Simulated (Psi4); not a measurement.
# U-wB97X/6-311+G(d,p) run of AlClOF (SMILES [O][Al]([F])[Cl]), part 2 of 2

Psi4 1.11. Earlier steps stand in the parts before.

**3. The singlet cation at the same level**

Contents of calc.dat:

```
memory 1.6 GB

molecule {
  1 1
  O      0.993300     0.591700     1.294800
  Al     0.061900    -0.095200     0.016700
  F      0.278100    -1.671200    -0.348900
  Cl    -1.277700     1.114400    -0.982900
  symmetry c1
}

set basis 6-311+G**
set puream true
set e_convergence 1e-09
set d_convergence 1e-08
set scf_type pk
set dft_radial_points 99
set dft_spherical_points 590

e, wfn = gradient("wb97x", return_wfn=True)
oeprop(wfn, "LOWDIN_CHARGES", "MAYER_INDICES", "MULLIKEN_CHARGES")
```

Started as:

```console
$ psi4 -n 1 calc.dat calc.out
```

calc.out:

```text
Psi4 1.11 release

gradient() will perform analytic gradient computation.

   => Loading Basis Set <=

    Name: 6-311+G**
    Role: ORBITAL
    Keyword: BASIS

         ---------------------------------------------------------
                                   SCF
                              RKS Reference
                        1 Threads,   1525 MiB Core
         ---------------------------------------------------------

  ==> Geometry <==

    Molecular point group: c1
    Full point group: C1

    Geometry (in Angstrom), charge = 1, multiplicity = 1:

       Center              X                  Y                   Z               Mass
    ------------   -----------------  -----------------  -----------------  -----------------
         O            1.218568266009     0.446103068316     1.499440623178    15.994914619570
         AL           0.287168266009    -0.240796931684     0.221340623178    26.981538530000
         F            0.503368266009    -1.816796931684    -0.144259376822    18.998403162730
         CL          -1.052431733991     0.968803068316    -0.778259376822    34.968852682000

  Running in c1 symmetry.

  Rotational constants: A =      0.23347  B =      0.10775  C =      0.07372 [cm^-1]
  Rotational constants: A =   6999.17390  B =   3230.22767  C =   2210.19041 [MHz]
  Nuclear repulsion =  186.705653566765818

  Charge       = 1
  Multiplicity = 1
  Electrons    = 46
  Nalpha       = 23
  Nbeta        = 23

  ==> Algorithm <==

  SCF Algorithm Type is PK.
  DIIS enabled.
  MOM disabled.
  Fractional occupation disabled.
  Guess Type is SAD.
  Energy threshold   = 1.00e-09
  Density threshold  = 1.00e-08
  Integral threshold = 1.00e-12

  ==> Primary Basis <==

  Basis Set: 6-311+G**
    Blend: 6-311+G**
    Number of shells: 48
    Number of basis functions: 104
    Number of Cartesian functions: 108
    Spherical Harmonics?: true
    Max angular momentum: 2

  ==> DFT Potential <==

   => LibXC <=

    Version 7.1.2

   => Composite Functional: WB97X <=

    wB97X Hyb-GGA Exchange-Correlation Functional

    Deriv               =              1
    GGA                 =           TRUE
    Meta                =          FALSE

    Exchange Hybrid     =           TRUE
    MP2 Hybrid          =          FALSE

   => Exchange-Correlation Functionals <=

    1.0000   wB97X range-separated functional

   => Exact (HF) Exchange <=

    0.8423            HF,LR [omega = 0.3000]
    0.1577               HF

   => LibXC Density Thresholds  <==

    XC_HYB_GGA_XC_WB97X:  1.00E-14

   => Molecular Quadrature <=

    Radial Scheme          =       TREUTLER
    Pruning Scheme         =           NONE
    Nuclear Scheme         =       TREUTLER

    Blocking Scheme        =         OCTREE
    BS radius alpha        =              1
    Pruning alpha          =              1
    Radial Points          =             99
    Spherical Points       =            590
    Total Points           =         226737
    Total Blocks           =           1743
    Max Points             =            256
    Max Functions          =             94
    Weights Tolerance      =       1.00E-15

  ==> Integral Setup <==

  Using in-core PK algorithm.
   Calculation information:
      Number of atoms:                   4
      Number of AO shells:              48
      Number of primitives:             89
      Number of atomic orbitals:       108
      Number of basis functions:       104

      Integral cutoff                 1.00e-12
      Number of threads:                 1

  Performing in-core PK
  Using 44725590 doubles for integral storage.
  We computed 535782 shell quartets total.
  Whereas there are 692076 unique shell quartets.

  Computing range-separated integrals for PK
  We computed 535782 wK shell quartets total.
  Whereas there are 692076 wK unique shell quartets.

  ==> DiskJK: Disk-Based J/K Matrices <==

    J tasked:                  Yes
    K tasked:                  Yes
    wK tasked:                 Yes
    Omega:               3.000E-01
    Memory [MiB]:              892
    Schwarz Cutoff:          1E-12

  Cached 50.0% of DFT collocation blocks in 0.231 [GiB].

  Minimum eigenvalue in the overlap matrix is 1.1921706589E-03.
  Reciprocal condition number of the overlap matrix is 1.8995352393E-04.
    Using symmetric orthogonalization.

  ==> Pre-Iterations <==

  SCF Guess: Superposition of Atomic Densities via on-the-fly atomic UHF (no occupation information).

   -------------------------
    Irrep   Nso     Nmo
   -------------------------
     A        104     104
   -------------------------
    Total     104     104
   -------------------------

  ==> Iterations <==

                        Total Energy        Delta E     RMS |[F,P]|

   @RKS iter SAD:  -876.72305121071599   -8.76723e+02   0.00000e+00
   @RKS iter   1:  -876.54837829841608    1.74673e-01   1.05846e-02 ADIIS/DIIS
   @RKS iter   2:  -871.93419419710722    4.61418e+00   2.62117e-02 ADIIS/DIIS
   @RKS iter   3:  -877.03236839810268   -5.09817e+00   7.24346e-03 ADIIS/DIIS
   @RKS iter   4:  -877.18185261779968   -1.49484e-01   4.43170e-03 ADIIS/DIIS
   @RKS iter   5:  -877.25509237784718   -7.32398e-02   2.50565e-03 ADIIS/DIIS
   @RKS iter   6:  -877.29222313595631   -3.71308e-02   3.86832e-04 ADIIS/DIIS
   @RKS iter   7:  -877.29283159865008   -6.08463e-04   2.82695e-04 ADIIS/DIIS
   @RKS iter   8:  -877.29330901742378   -4.77419e-04   3.16556e-05 DIIS
   @RKS iter   9:  -877.29334858909669   -3.95717e-05   1.68263e-05 DIIS
   @RKS iter  10:  -877.29337048216962   -2.18931e-05   1.23415e-05 DIIS
   @RKS iter  11:  -877.29338505752776   -1.45754e-05   7.41622e-06 DIIS
   @RKS iter  12:  -877.29338760093617   -2.54341e-06   3.13430e-06 DIIS
   @RKS iter  13:  -877.29338871846619   -1.11753e-06   1.59028e-06 DIIS
   @RKS iter  14:  -877.29338901504570   -2.96580e-07   7.51561e-07 DIIS
   @RKS iter  15:  -877.29338905093607   -3.58904e-08   2.29943e-07 DIIS
   @RKS iter  16:  -877.29338905460054   -3.66447e-09   1.04989e-07 DIIS
   @RKS iter  17:  -877.29338905510599   -5.05452e-10   4.34350e-08 DIIS
   @RKS iter  18:  -877.29338905517659   -7.05995e-11   2.00620e-08 DIIS
   @RKS iter  19:  -877.29338905518262   -6.02540e-12   5.44547e-09 DIIS
  Energy and wave function converged.

  ==> Post-Iterations <==

   Electrons on quadrature grid:
      Ntotal   =   45.9999994942 ; deviation = -5.058e-07

    Orbital Energies [Eh]
    ---------------------

    Doubly Occupied:

       1A   -101.825602     2A    -56.374167     3A    -24.955374
       4A    -19.628473     5A     -9.857334     6A     -7.619002
       7A     -7.614160     8A     -7.609845     9A     -4.574584
      10A     -3.127236    11A     -3.123890    12A     -3.122942
      13A     -1.520558    14A     -1.411201    15A     -1.234725
      16A     -0.855966    17A     -0.806201    18A     -0.791708
      19A     -0.785244    20A     -0.762573    21A     -0.753257
      22A     -0.719196    23A     -0.708638

    Virtual:

      24A     -0.509953    25A     -0.197943    26A     -0.162736
      27A     -0.077073    28A     -0.068391    29A     -0.055039
      30A     -0.049053    31A     -0.031000    32A     -0.008210
      33A      0.006882    34A      0.012034    35A      0.014615
      36A      0.037588    37A      0.081273    38A      0.093432
      39A      0.099699    40A      0.111079    41A      0.122174
      42A      0.126596    43A      0.167499    44A      0.181596
      45A      0.201191    46A      0.236082    47A      0.271508
      48A      0.297715    49A      0.307071    50A      0.337316
      51A      0.361911    52A      0.363730    53A      0.380646
      54A      0.489630    55A      0.562716    56A      0.614282
      57A      0.618248    58A      0.650861    59A      0.684107
      60A      0.684797    61A      0.703936    62A      0.787396
      63A      0.798019    64A      0.823873    65A      0.884501
      66A      0.919658    67A      0.964496    68A      1.144236
      69A      1.231270    70A      1.239125    71A      1.308836
      72A      1.419339    73A      1.866504    74A      2.116093
      75A      2.121382    76A      2.223605    77A      2.540914
      78A      2.558174    79A      2.633539    80A      2.641094
      81A      2.974783    82A      3.669040    83A      3.673227
      84A      3.717433    85A      3.742910    86A      3.938724
      87A      4.262392    88A      4.728854    89A      4.739127
      90A      4.784381    91A      6.208045    92A      6.248479
      93A      6.253742    94A      7.765864    95A      8.000240
      96A      8.144134    97A      9.478366    98A     25.644415
      99A     25.667504   100A     26.004741   101A     49.467561
     102A     66.596510   103A    120.016745   104A    215.290351

    Final Occupation by Irrep:
              A
    DOCC [    23 ]
    NA   [    23 ]
    NB   [    23 ]

  @RKS Final Energy:  -877.29338905518262

   => Energetics <=

    Nuclear Repulsion Energy =            186.7056535667658181
    One-Electron Energy =               -1574.9290498506466065
    Two-Electron Energy =                 560.2360278980183921
    DFT Exchange-Correlation Energy =     -49.3060206693200627
    Empirical Dispersion Energy =           0.0000000000000000
    VV10 Nonlocal Energy =                  0.0000000000000000
    Total Energy =                       -877.2933890551826153

Computation Completed

Properties will be evaluated at   0.000000,   0.000000,   0.000000 [a0]

Properties computed using the SCF density matrix

 Multipole Moments:

 ------------------------------------------------------------------------------------
     Multipole            Electronic (a.u.)      Nuclear  (a.u.)        Total (a.u.)
 ------------------------------------------------------------------------------------

 L = 1.  Multiply by 2.5417464519 to convert [e a0] to [Debye]
 Dipole X            :         -0.1549888            0.2281060            0.0731172
 Dipole Y            :         -0.2986367            1.0524720            0.7538354
 Dipole Z            :         -0.2830435            0.6504613            0.3674178
 Magnitude           :                                                    0.8417896

 ------------------------------------------------------------------------------------

	total time  =         20 seconds =       0.33 minutes

         ------------------------------------------------------------
                                   SCF GRAD
         ------------------------------------------------------------

  ==> Geometry <==

    Molecular point group: c1
    Full point group: C1

    Geometry (in Angstrom), charge = 1, multiplicity = 1:

       Center              X                  Y                   Z               Mass
    ------------   -----------------  -----------------  -----------------  -----------------
         O            1.218568266009     0.446103068316     1.499440623178    15.994914619570
         AL           0.287168266009    -0.240796931684     0.221340623178    26.981538530000
         F            0.503368266009    -1.816796931684    -0.144259376822    18.998403162730
         CL          -1.052431733991     0.968803068316    -0.778259376822    34.968852682000

  Nuclear repulsion =  186.705653566765818

  ==> Basis Set <==

  Basis Set: 6-311+G**
    Blend: 6-311+G**
    Number of shells: 48
    Number of basis functions: 104
    Number of Cartesian functions: 108
    Spherical Harmonics?: true
    Max angular momentum: 2

  ==> DirectJKGrad: Integral-Direct SCF Gradients <==

    Gradient:                    1
    J tasked:                  Yes
    K tasked:                  Yes
    wK tasked:                 Yes
    Omega:               3.000E-01
    Integrals threads:           1
    Schwarz Cutoff:          1E-12

  ==> DFT Potential <==

   => LibXC <=

    Version 7.1.2

   => Composite Functional: WB97X <=

    wB97X Hyb-GGA Exchange-Correlation Functional

    Deriv               =              1
    GGA                 =           TRUE
    Meta                =          FALSE

    Exchange Hybrid     =           TRUE
    MP2 Hybrid          =          FALSE

   => Exchange-Correlation Functionals <=

    1.0000   wB97X range-separated functional

   => Exact (HF) Exchange <=

    0.8423            HF,LR [omega = 0.3000]
    0.1577               HF

   => LibXC Density Thresholds  <==

    XC_HYB_GGA_XC_WB97X:  1.00E-14

   => Molecular Quadrature <=

    Radial Scheme          =       TREUTLER
    Pruning Scheme         =           NONE
    Nuclear Scheme         =       TREUTLER

    Blocking Scheme        =         OCTREE
    BS radius alpha        =              1
    Pruning alpha          =              1
    Radial Points          =             99
    Spherical Points       =            590
    Total Points           =         226737
    Total Blocks           =           1743
    Max Points             =            256
    Max Functions          =             94
    Weights Tolerance      =       1.00E-15

  -Total Gradient:
     Atom            X                  Y                   Z
    ------   -----------------  -----------------  -----------------
       1       -0.007170999860    -0.020473231162    -0.015635100273
       2        0.018415347929     0.028767687453     0.031065367896
       3       -0.003477349059    -0.000490668881    -0.003980143241
       4       -0.007955471812    -0.007478013182    -0.011531384546

	total time  =          9 seconds =       0.15 minutes

Properties will be evaluated at   0.000000,   0.000000,   0.000000 [a0]
OEProp: No title given, name of density matrix used for the following properties is 'SCF density'
  Mulliken Charges: (a.u.)
   Center  Symbol    Alpha    Beta     Spin     Total
       1     O     3.90236  3.90236  0.00000  0.19528
       2    AL     6.14473  6.14473  0.00000  0.71055
       3     F     4.56628  4.56628  0.00000 -0.13257
       4    CL     8.38663  8.38663  0.00000  0.22674

   Total alpha = 23.00000, Total beta = 23.00000, Total charge =  1.00000

  Lowdin Charges: (a.u.)
   Center  Symbol    Alpha    Beta     Spin     Total
       1     O     3.93426  3.93426  0.00000  0.13147
       2    AL     6.12208  6.12208  0.00000  0.75583
       3     F     4.62181  4.62181  0.00000 -0.24363
       4    CL     8.32184  8.32184  0.00000  0.35632

  Total alpha = 23.00000, Total beta = 23.00000, Total charge =  1.00000

  Mayer Bond Indices:

  Irrep: 1 Size: 4 x 4

                 1                   2                   3                   4

    1     0.00000000000000     0.98024955549649     0.00369339735910     0.52617487990329
    2     0.98024955549649     0.00000000000000     1.21921644713604     1.36158813523421
    3     0.00369339735910     1.21921644713604     0.00000000000000    -0.03084238076872
    4     0.52617487990329     1.36158813523421    -0.03084238076872     0.00000000000000

  Atomic Valences:

 #  #
 Irrep: 1
      1:    1.510117832758887
      2:    3.561054137866749
      3:    1.192067463726423
      4:    1.856920634368782

    Psi4 run time: 0:00:28.53
```

It took 30 s on 1 thread of Intel Xeon Platinum 8375C at 2.90GHz (Ice Lake), shared host; peak memory 0.79 GiB.

**4. What came out**

This closing draws on all 2 parts.

Level: U-wB97X/6-311+G**.

| quantity | value |
| --- | --- |
| doublet AlClOF: total energy | -877.82190 Eh |
| doublet AlClOF: dipole moment | 0.50 D |
| doublet AlClOF: HOMO energy (highest over α and β) | -12.33 eV |
| doublet AlClOF: LUMO energy (lowest over α and β) | -2.86 eV |
| doublet AlClOF: ⟨S²⟩ | 0.754 |
| doublet AlClOF: largest force on an atom | 0.881 eV/Å |
| singlet cation: total energy | -877.29339 Eh |
| singlet cation: HOMO energy | -19.28 eV |
| singlet cation: LUMO energy | -13.88 eV |
| singlet cation: HOMO–LUMO gap | 5.41 eV |
| singlet cation: largest force on an atom | 2.374 eV/Å |
| vertical ionisation energy (to the singlet cation) | 14.381 eV |

Removing an electron at fixed nuclei costs 14.38 eV (1388 kJ/mol). The largest force (doublet AlClOF) is 0.88 eV/Å: the shape isn't a stationary point for this species at this level. Only the singlet of the ionised species was computed; a triplet could lie lower.
